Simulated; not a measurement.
**CrC3: a trial structure relaxed**

Where does CrC3 go from the start given, BiF3 (D0_3) type (Fm-3m, No. 225)?

Method: DFT PBE, scalar-relativistic, plane waves, PAW.

### Step 1. The starting structure

Symmetry: Fm-3m, No. 225, cubic system. The conventional cell has a = 5.399 Å, b = 5.399 Å, c = 5.399 Å, α = 90.00°, β = 90.00°, γ = 90.00°. Cr (site symmetry m-3m) is surrounded by 8 C at 2.34 Å. C (site symmetry m-3m) has 8 C at 2.34 Å as nearest neighbours. C (site symmetry -43m) is surrounded by 4 Cr at 2.34 Å and 4 C at 2.34 Å.

As a file:

```xyz
4
Lattice="0.0000 2.6993 2.6993 2.6993 0.0000 2.6993 2.6993 2.6993 0.0000" Properties=species:S:1:pos:R:3 pbc="T T T"
Cr    0.0000    0.0000    0.0000
C     2.6993    2.6993    2.6993
C     1.3497    1.3497    1.3497
C     4.0490    4.0490    4.0490
```

### Step 2. A first look at the start

The input, input.yaml:

```yaml
crystal:
  lattice:
    - [0.0, 2.6993208619, 2.6993208619]
    - [2.6993208619, 0.0, 2.6993208619]
    - [2.6993208619, 2.6993208619, 0.0]
  atoms:
    - { symbol: Cr, position: [0.0, 0.0, 0.0], spin: 3.0 }
    - { symbol: C, position: [0.5, 0.5, 0.5] }
    - { symbol: C, position: [0.25, 0.25, 0.25] }
    - { symbol: C, position: [0.75, 0.75, 0.75] }
basis:
  ecutwfc: 420
kpoints:
  mp_grid: { grid: [6, 6, 6] }
hamiltonian:
  xc: pbe
scf:
  occupations: { method: gaussian, width: 0.1 }
  lower_state_search: "off"
output:
  forces: true
  stress: true
  eigenvalues: true
  populations: true
magnetization:
  spin_polarized: true
```

Started as:

```sh
$ dft run input.yaml --threads 1 --pin off --max-ram 2560MiB --backend cpu --events-out ev --progress --plain --runs-dir out
```

Standard output (excerpt; [...] marks lines left out):

```text
Warning: RAYON_NUM_THREADS=1 ignored (pool sized by the plan → 1); use --threads N
[...]
Pseudopotentials: kind: paw
Pseudopotential: Cr, paw, valence charge 14, recommended cutoff 420 eV (normal), Cr.paw
Pseudopotential: C, paw, valence charge 4, recommended cutoff 420 eV (normal), C.paw
Functional definition: PBE
[...]
Crystal: 4 atoms, lattice volume = 39.336 Å³
Basis set: ecut = 420 eV, 749 PW (Γ), exchange–correlation on 54×54×54 points (8 copies of the dense FFT grid, shifted against one another)
Bands: 19, of which v1, the nominal top of the filled ones, is band 13 counted from 1 (12 counted from 0)
Symmetry: 48 space group operations
Space group: Fm-3m (ITA 225), of the structure as read, at distance tolerance 3.4e-5 Å
[...]
  atom   3  C      0.00000000     0.00000000     0.00000000
  atom   4  C      0.00000000     0.00000000    -0.00000000
[...]
--- Stress (GPa, compression-positive) ---
      -26.507140       0.000000      -0.000000
        0.000000     -26.507140      -0.000000
       -0.000000      -0.000000     -26.507140
  P = ⅓ Tr σ = -26.5071 GPa (-265.071 kbar)
--- Band table (eV; the first three rows and the last of 32) ---
  k-point 0 ↑: bands = ["-62.0591", "-33.3864", "-33.3864", "-33.3864", "-4.1020", "4.3196", "6.0433", "6.4582", "6.4582", "6.4582", "8.9570", "8.9570", "8.9570", "9.2849", "9.2849", "13.1057", "13.1057", "13.1057", "13.4206"]
[...]
--- Löwdin populations: 4 sites ---
  site symbol       q [e]    m [muB]
     0     Cr     13.1331     2.2945
     1      C      4.1512     0.0116
     2      C      4.3123    -0.1324
     3      C      4.3123    -0.1324
  spilling = 0.003503 (of n_electrons = 26.000000)
```

Wall time 2.3 s (1 thread of Arm Neoverse V2, shared host); peak memory 0.28 GiB.

Site by site:

```csv
atom,moment in the atom's sphere (μB),Löwdin electrons
Cr1,2.03,13.13
C2,0.00,4.15
C3,-0.11,4.31
C4,-0.11,4.31
```

The probe gives pressure -26.5 GPa, largest force 0.00 eV/Å, gap on this mesh none (metal). Stress or forces are large, so a loose relaxation on a coarse mesh comes first.

### Step 3. Coarse relaxation

input.yaml, as its differences from that of step 2:

```diff
@@ -6,6 +6,6 @@
   atoms:
-    - { symbol: Cr, position: [0.0, 0.0, 0.0], spin: 3.0 }
+    - { symbol: Cr, position: [0.0, 0.0, 0.0], spin: 2.23 }
     - { symbol: C, position: [0.5, 0.5, 0.5] }
-    - { symbol: C, position: [0.25, 0.25, 0.25] }
-    - { symbol: C, position: [0.75, 0.75, 0.75] }
+    - { symbol: C, position: [0.25, 0.25, 0.25], spin: -0.12 }
+    - { symbol: C, position: [0.75, 0.75, 0.75], spin: -0.12 }
 basis:
@@ -26 +26,6 @@
   spin_polarized: true
+relax:
+  adjacent_minimum: "off"
+  f_tol: 0.04
+  max_steps: 70
+  cell: { stress_tol: 0.4 }
```

Started as:

```sh
$ dft run input.yaml --threads 1 --pin off --max-ram 2560MiB --backend cpu --events-out ev --progress --plain --runs-dir out
```

Standard output:

```text
Warning: RAYON_NUM_THREADS=1 ignored (pool sized by the plan → 1); use --threads N
Engine: dft, aarch64-unknown-linux-gnu
Pseudopotentials: kind: paw
Pseudopotential: Cr, paw, valence charge 14, recommended cutoff 420 eV (normal), Cr.paw
Pseudopotential: C, paw, valence charge 4, recommended cutoff 420 eV (normal), C.paw
Functional definition: PBE
  parameter kappa = 0.804
  parameter beta = 0.06672455060314922
  exchange = pbe_x(kappa = kappa, mu = beta*pi^2/3)
  correlation = pbe_c(beta = beta)
Crystal: 4 atoms, lattice volume = 39.336 Å³
Basis set: ecut = 420 eV, 749 PW (Γ), exchange–correlation on 54×54×54 points (8 copies of the dense FFT grid, shifted against one another)
Bands: 19, of which v1, the nominal top of the filled ones, is band 13 counted from 1 (12 counted from 0)
Symmetry: 48 space group operations
Space group: Fm-3m (ITA 225), of the structure as read, at distance tolerance 3.4e-5 Å
Magnetic group: BNS 225.116 (UNI 1618), of the structure as read, at distance tolerance 3.4e-5 Å
k-points: 16 of 216
Non-local potential: Cr, projectors of the file, l = 0: 3, l = 1: 2, l = 2: 3, l = 3: 1
Non-local potential: C, projectors of the file, l = 0: 2, l = 1: 2, l = 2: 1
PAW form: soft (Blöchl's): semilocal exchange-correlation on the pseudo side does not see the compensation charge
PAW one-centre angular grid: Cr, 590 points (default); XC on 64 Gauss nodes
PAW one-centre angular grid: C, 110 points (default); XC on 64 Gauss nodes
Initial density: superposition of atomic densities (chi_scale 0.1, normalization cell, long waves kept (reshape's long-wave potential 0.00 eV rms))
Starting moments: Σ|m| = 2.47 μB on 3 of 4 sites
Initial wavefunctions: pseudopotential atomic-orbital guess
Functional: x = pbe(κ = 0.804, μ = 0.2195149727645171), c = pbe(β = 0.06672455060314922)
SCF iter   1: F=—  HF=-4122.424032 eV  |F-HF|=—  |Δ(HF+E_count)|=         —  Δρ=2.40e-1 (↑2.40e-1 ↓8.58e-2)  dr2=4.89e1  dr2_m=2.92e0  M=0.543 μB ∫|m|=0.994 μB  β_m=0.30  ethr=3.10e-3  ⟨swp⟩=4.6  Hψ=2333  notcnv=0
preconditioner: auto → Kerker (q_TF=auto, 2.546 Å⁻¹)  [metal: Δε(μ)=0.065 eV  Ē_g=7.806 eV  σ=0.100 eV  W_gap=0.36  n_scr=14 (ndim 8)  ℏωp=25.1 eV  f_vac=0.000  D(μ)=2.35/eV (n_scr^D=14)]
spin=Collinear: Kerker preconditioning applied to the charge; magnetization (m = ρ↑ − ρ↓) channel mixes plain (no charge-response kernel on spin).
SCF iter   2: F=—  HF=-4120.504376 eV  |F-HF|=—  |Δ(HF+E_count)|=    1.92e0  Δρ=1.31e-1 (↑1.31e-1 ↓1.07e-1)  dr2=2.43e1  dr2_m=9.92e-2  M=1.769 μB ∫|m|=2.142 μB  β_m=1.00  ethr=3.10e-3  ⟨swp⟩=3.1  Hψ=1663  notcnv=0  defer=37
SCF iter   3: F=—  HF=-4118.719851 eV  |F-HF|=—  |Δ(HF+E_count)|=    1.78e0  Δρ=2.09e-2 (↑1.46e-2 ↓2.09e-2)  dr2=5.17e-1  dr2_m=1.27e-2  M=1.822 μB ∫|m|=2.182 μB  β_m=1.00  ethr=3.10e-3  ⟨swp⟩=2.3  Hψ=1414  notcnv=0  defer=30
SCF iter   4: F=—  HF=-4118.695462 eV  |F-HF|=—  |Δ(HF+E_count)|=   2.44e-2  Δρ=1.37e-2 (↑1.37e-2 ↓1.08e-2)  dr2=6.54e-2  dr2_m=2.81e-2  M=1.962 μB ∫|m|=2.386 μB  β_m=1.00  ethr=1.99e-3  ⟨swp⟩=1.6  Hψ=910  notcnv=0  defer=33
SCF iter   5: F=—  HF=-4118.686866 eV  |F-HF|=—  |Δ(HF+E_count)|=   8.60e-3  Δρ=2.87e-3 (↑2.87e-3 ↓2.82e-3)  dr2=1.53e-3  dr2_m=2.37e-3  M=1.999 μB ∫|m|=2.458 μB  β_m=1.00  ethr=2.51e-4  ⟨swp⟩=2.6  Hψ=1063  notcnv=0  defer=37
SCF iter   6: F=—  HF=-4118.700908 eV  |F-HF|=—  |Δ(HF+E_count)|=   1.40e-2  Δρ=3.59e-3 (↑3.59e-3 ↓8.68e-4)  dr2=3.69e-3  dr2_m=1.44e-3  M=2.025 μB ∫|m|=2.505 μB  β_m=0.30  ethr=5.89e-6  ⟨swp⟩=2.4  Hψ=906  notcnv=0  defer=37
Mixer restart at iter 6: flushing history
spin-set hold released at iteration 6 (site moments contracting): the magnetisation degrees of freedom join the quasi-Newton model from the next iteration; the mixer history was flushed
SCF iter   7: F=—  HF=-4118.711895 eV  |F-HF|=—  |Δ(HF+E_count)|=   1.10e-2  Δρ=1.98e-3 (↑1.98e-3 ↓1.56e-3)  dr2=2.40e-4  dr2_m=9.88e-4  M=2.027 μB ∫|m|=2.514 μB  β_m=0.62  ethr=5.89e-6  ⟨swp⟩=2.3  Hψ=765  notcnv=0  defer=37
SCF iter   8: F=—  HF=-4118.727829 eV  |F-HF|=—  |Δ(HF+E_count)|=   1.59e-2  Δρ=8.83e-3 (↑8.83e-3 ↓2.16e-3)  dr2=5.06e-2  dr2_m=4.73e-3  M=2.079 μB ∫|m|=2.579 μB  β_m=0.34  ethr=9.23e-7  ⟨swp⟩=2.2  Hψ=1104  notcnv=0  defer=37  recentre
SCF iter   9: F=—  HF=-4118.723619 eV  |F-HF|=—  |Δ(HF+E_count)|=   4.21e-3  Δρ=1.46e-3 (↑1.03e-3 ↓1.46e-3)  dr2=1.99e-4  dr2_m=5.17e-4  M=2.048 μB ∫|m|=2.554 μB  β_m=0.61  ethr=9.23e-7  ⟨swp⟩=2.3  Hψ=1191  notcnv=0  defer=36
SCF iter  10: F=—  HF=-4118.724230 eV  |F-HF|=—  |Δ(HF+E_count)|=   6.11e-4  Δρ=3.75e-4 (↑3.75e-4 ↓3.34e-4)  dr2=2.16e-5  dr2_m=4.16e-5  M=2.063 μB ∫|m|=2.585 μB  β_m=0.67  ethr=7.67e-7  ⟨swp⟩=2.3  Hψ=968  notcnv=0  defer=36
SCF iter  11: F=—  HF=-4118.724238 eV  |F-HF|=—  |Δ(HF+E_count)|=   7.59e-6  Δρ=1.60e-4 (↑1.60e-4 ↓5.44e-5)  dr2=5.93e-6  dr2_m=3.82e-6  M=2.064 μB ∫|m|=2.592 μB  β_m=0.79  ethr=8.30e-8  ⟨swp⟩=2.2  Hψ=884  notcnv=0  defer=36
SCF iter  12: F=—  HF=-4118.724242 eV  |F-HF|=—  |Δ(HF+E_count)|=   4.23e-6  Δρ=9.91e-5 (↑9.91e-5 ↓3.92e-5)  dr2=2.84e-6  dr2_m=1.39e-6  M=2.064 μB ∫|m|=2.594 μB  β_m=0.90  ethr=2.28e-8  ⟨swp⟩=2.0  Hψ=737  notcnv=0  defer=36
iter 13 did not close the SCF: its close was put off for a magnetic moment that had not settled (scf_convergence_deferred on its scf_iter line)
SCF iter  13: F=-4118.724244 eV  HF=-4118.724244 eV  |F-HF|=3.18e-8  |Δ(HF+E_count)|=   1.71e-6  Δρ=1.09e-5 (↑1.09e-5 ↓1.01e-5)  dr2=8.19e-9  dr2_m=3.66e-8  M=2.064 μB ∫|m|=2.596 μB  β_m=0.95  ethr=3.85e-10  ⟨swp⟩=5.6  Hψ=2520  notcnv=0
SCF iter  14: F=—  HF=-4118.724244 eV  |F-HF|=—  |Δ(HF+E_count)|=   7.04e-8  Δρ=1.38e-5 (↑1.38e-5 ↓7.35e-6)  dr2=1.62e-7  dr2_m=1.15e-8  M=2.064 μB ∫|m|=2.596 μB  β_m=0.95  ethr=3.15e-11  ⟨swp⟩=2.0  Hψ=997  notcnv=0
SCF iter  15: F=-4118.724244 eV  HF=-4118.724244 eV  |F-HF|=6.32e-9  |Δ(HF+E_count)|=   7.10e-9  Δρ=2.92e-6 (↑2.92e-6 ↓1.35e-6)  dr2=7.10e-9  dr2_m=4.89e-10  M=2.064 μB ∫|m|=2.596 μB  ethr=3.15e-11  ⟨swp⟩=1.0  Hψ=1733  notcnv=0
SCF 1 converged in 15 iterations: F = -4118.724244 eV  dr2 = 7.10e-9
relax step   1: F+E_penalty+E_count = -4118.72424373 eV  Δ(F+E_penalty+E_count) = +0.000e0 eV  max|allowed force component| = 9.252e-17 eV/Å  Δτ_max = 0.0000 Å  P = -26.508 GPa  Ω = 39.336 Å³  (15 SCF iters, dr2 threshold 1.00e-7 eV, accepted)
[... 18 lines left out ...]
relax step   2: F+E_penalty+E_count = -4119.40226634 eV  Δ(F+E_penalty+E_count) = -6.780e-1 eV  max|allowed force component| = 6.846e-16 eV/Å  Δτ_max = 0.0000 Å  P = -10.124 GPa  Ω = 33.859 Å³  energy of the carried Pulay correction = +1.293e-2 eV  (10 SCF iters, dr2 threshold 4.00e-7 eV, accepted)
[... 22 lines left out ...]
relax step   3: F+E_penalty+E_count = -4119.45378027 eV  Δ(F+E_penalty+E_count) = -5.151e-2 eV  max|allowed force component| = 5.366e-16 eV/Å  Δτ_max = 0.0000 Å  P = +5.792 GPa  Ω = 31.184 Å³  energy of the carried Pulay correction = +1.998e-2 eV  (12 SCF iters, dr2 threshold 4.00e-7 eV, accepted)
[... 14 lines left out ...]
relax step   4: F+E_penalty+E_count = -4119.46649789 eV  Δ(F+E_penalty+E_count) = -1.272e-2 eV  max|allowed force component| = 4.626e-16 eV/Å  Δτ_max = 0.0000 Å  P = -0.380 GPa  Ω = 32.107 Å³  energy of the carried Pulay correction = +1.749e-2 eV  (9 SCF iters, dr2 threshold 4.00e-7 eV, accepted)
[... 13 lines left out ...]
relax step   5: F+E_penalty+E_count = -4119.45869145 eV  Δ(F+E_penalty+E_count) = +7.806e-3 eV  max|allowed force component| = 4.626e-16 eV/Å  Δτ_max = 0.0000 Å  P = -0.722 GPa  Ω = 32.107 Å³  stress off target by 7.22e-1 GPa  SCF on the basis re-selected at this cell (its energy is not comparable with the rows above)  (7 SCF iters)
[... 14 lines left out ...]
relax step   6: F+E_penalty+E_count = -4119.45923999 eV  Δ(F+E_penalty+E_count) = -5.485e-4 eV  max|allowed force component| = 5.366e-16 eV/Å  Δτ_max = 0.0000 Å  P = +0.003 GPa  Ω = 31.993 Å³  energy of the carried Pulay correction = +2.925e-4 eV  (7 SCF iters, dr2 threshold 4.00e-7 eV, accepted)
[... 7 lines left out ...]
relax step   7: F+E_penalty+E_count = -4119.45905494 eV  Δ(F+E_penalty+E_count) = +1.851e-4 eV  max|allowed force component| = 3.053e-16 eV/Å  Δτ_max = 0.0000 Å  P = -0.006 GPa  Ω = 31.993 Å³  stress off target by 5.76e-3 GPa  SCF on the basis re-selected at this cell (its energy is not comparable with the rows above)  (3 SCF iters)
basis re-selected at this cell: Δ(F+E_penalty+E_count) = +1.851e-4 eV, ΔP = -0.009 GPa vs the last step (what re-selecting the basis moved, of the pressure what is left beyond the Pulay correction that the steps carried, after the strain that the cell walked since its last selection, with what the two solves' SCF thresholds leave and, on support functions, any second-order correction that the steps lacked; it is no measure of the basis error at this ecutwfc). This SCF's stress stands 5.76e-3 GPa from its target on what of the cell is left free (relax.cell.stress_tol is 4.00e-1 GPa) and its largest allowed force component is 3.05e-16 eV/Å (relax.f_tol is 4.00e-2 eV/Å): within both
SCF converged after 3 iterations
Magnetization: 1.5373 μB (13.7687 up, 12.2313 down)
Absolute magnetization: 1.7802 μB (∫|ρ↑−ρ↓|, with the PAW one-centre terms)
Spin contamination: 0.0881 ħ² per cell (⟨S²⟩ above its minimum at these occupations)
Per-site moments (μB) at R_I (Å): [(1.3812929219579728, 0.9001145678384065), (0.010650593278686442, 0.9001145678384067), (-0.050410174604546346, 0.9001145678384069), (-0.0504101746045461, 0.9001145678384065)]
Free energy (F): -4119.459055 eV
Harris-Foulkes:  -4119.459055 eV  (|F-HF|=4.97e-9)
Internal energy: -4119.448090 eV  (E = F + TS)
E sigma→0 (E₀):  -4119.453572 eV
Entropy (-TS):   -0.010965 eV (-2.741 meV/atom)
Fermi energy:    14.081482 eV
--- Per-component energies (eV) ---
  E_band       = -135.472694
  E_kinetic    = 585.521533
  E_local      = -1617.594283  (includes V_loc(G=0)·N_el)
  E_nonlocal   = 164.761034
  E_hartree    = 668.760147
  E_xc         = -279.921423
  E_vxc        = -351.698391  (∫ρ·V_xc dr)
  E_paw        = -1488.479411  (= ΣΔE_a)
  E_vpaw       = -253.983570  (= ΣTr[D̂ρ^β])
  E_aug_tail   = 0.000392  (compensation charges beyond the density's cutoff)
  E_ewald      = -2152.496078
  E_smearing   = -0.010965  (= −TS)
  E_closure    = -0.000000  (closes the sum)
  Σ components = -4119.459055   (vs F -4119.459055, Δ=0.00e0)
--- Forces (eV/Å), atoms counted from 1 ---
  atom   1  Cr    -0.00000000     0.00000000    -0.00000000
  atom   2  C      0.00000000    -0.00000000    -0.00000000
  atom   3  C     -0.00000000     0.00000000     0.00000000
  atom   4  C      0.00000000    -0.00000000    -0.00000000
  max |Σ_I F_I| component: 2.59e-16 eV/Å
--- Stress (GPa, compression-positive) ---
       -0.005762      -0.000000      -0.000000
       -0.000000      -0.005762      -0.000000
       -0.000000       0.000000      -0.005762
  P = ⅓ Tr σ = -0.0058 GPa (-0.058 kbar)
--- Band table (eV; the first three rows and the last of 32) ---
  k-point 0 ↑: bands = ["-58.3147", "-29.6730", "-29.6730", "-29.6730", "-2.6364", "8.1820", "8.7909", "8.7909", "8.7909", "10.6401", "11.7410", "11.7410", "11.7410", "12.6492", "12.6492", "17.0678", "17.0678", "17.0678", "17.8912"]
  k-point 1 ↑: bands = ["-58.3140", "-29.6828", "-29.6744", "-29.6744", "-2.2131", "6.0178", "8.7373", "8.7373", "8.8976", "11.0436", "11.0436", "11.0516", "13.9244", "13.9244", "14.0513", "14.9933", "16.0011", "16.0011", "18.6645"]
  k-point 2 ↑: bands = ["-58.3127", "-29.7023", "-29.6773", "-29.6773", "-1.0035", "3.4258", "8.1088", "8.3690", "8.3690", "11.3534", "11.3534", "12.2169", "13.9649", "14.2977", "14.2977", "15.3101", "15.3101", "17.0518", "19.1668"]
  k-point 15 ↓: bands = ["-56.6853", "-28.1123", "-28.0995", "-28.0932", "2.1161", "2.3200", "3.3854", "6.7959", "9.3637", "12.0475", "13.2708", "13.4269", "15.0720", "15.8996", "16.5241", "16.6889", "17.0358", "18.3853", "18.9773"]
--- Relaxed structure (5 steps of the walk, 5 accepted, 2 SCFs on fresh bases) ---
  F+E_penalty+E_count = -4119.45905494 eV   max|allowed force component| = 3.053e-16 eV/Å   (the final SCF, on the basis selected at the relaxed cell)
  cell:  # Å, volume = 31.9933 Å³
    - [2.8661467499806613e-34, 2.5196673359660986, 2.5196673359660986]
    - [2.5196673359660986, -2.5190245469104462e-33, 2.5196673359660986]
    - [2.5196673359660986, 2.5196673359660986, -1.4235195616902051e-33]
  atoms:
    - { symbol: Cr, position: [4.538259468993486e-34, -7.351330026232437e-34, -4.242831319323082e-34] }
    - { symbol: C, position: [0.5, 0.5, 0.5] }
    - { symbol: C, position: [0.25, 0.25, 0.25] }
    - { symbol: C, position: [0.7500000000000001, 0.7500000000000001, 0.7500000000000001] }
--- Löwdin populations: 4 sites ---
  site symbol       q [e]    m [muB]
     0     Cr     13.2131     1.6034
     1      C      4.1414     0.0227
     2      C      4.2742    -0.0526
     3      C      4.2742    -0.0526
  spilling = 0.003735 (of n_electrons = 26.000000)
```

Run time: 12 s. Hardware: 1 thread of Arm Neoverse V2, shared host; peak memory 0.3 GiB.

Relaxation path:

```
step  energy from step 1 (eV/cell)  largest force component (eV/Å)  pressure (GPa)  volume (Å³)
   1                        0.0000                          0.0000          -26.51        39.34
   2                       -0.6780                          0.0000          -10.12        33.86
   3                       -0.7295                          0.0000            5.79        31.18
   4                       -0.7423                          0.0000           -0.38        32.11
   5                       -0.7344                          0.0000           -0.72        32.11
   6                       -0.7350                          0.0000            0.00        31.99
   7                       -0.7348                          0.0000           -0.01        31.99
```

Step 1 is the start. Steps 5, 7 each repeat the geometry before them on a plane-wave basis chosen anew, so the energy can jump there without any move.

Lengths and angles in the start's conventional setting:

|  | before | after | change |
| --- | --- | --- | --- |
| a (Å) | 5.399 | 5.039 | -6.7 % |
| b (Å) | 5.399 | 5.039 | -6.7 % |
| c (Å) | 5.399 | 5.039 | -6.7 % |
| volume (Å³/atom) | 9.83 | 8.00 | -18.7 % |
| shortest distance (Å) | 2.338 | 2.182 | -6.7 % |
| space group (0.01 Å) | Fm-3m | Fm-3m | same |

The run keeps the 48 symmetry operations of the start, so it could not have lowered the symmetry.

By site:

```csv
atom,moment in the atom's sphere (μB),Löwdin electrons
Cr1,1.38,13.21
C2,0.01,4.14
C3,-0.05,4.27
C4,-0.05,4.27
```

[end of part 1 of 4]
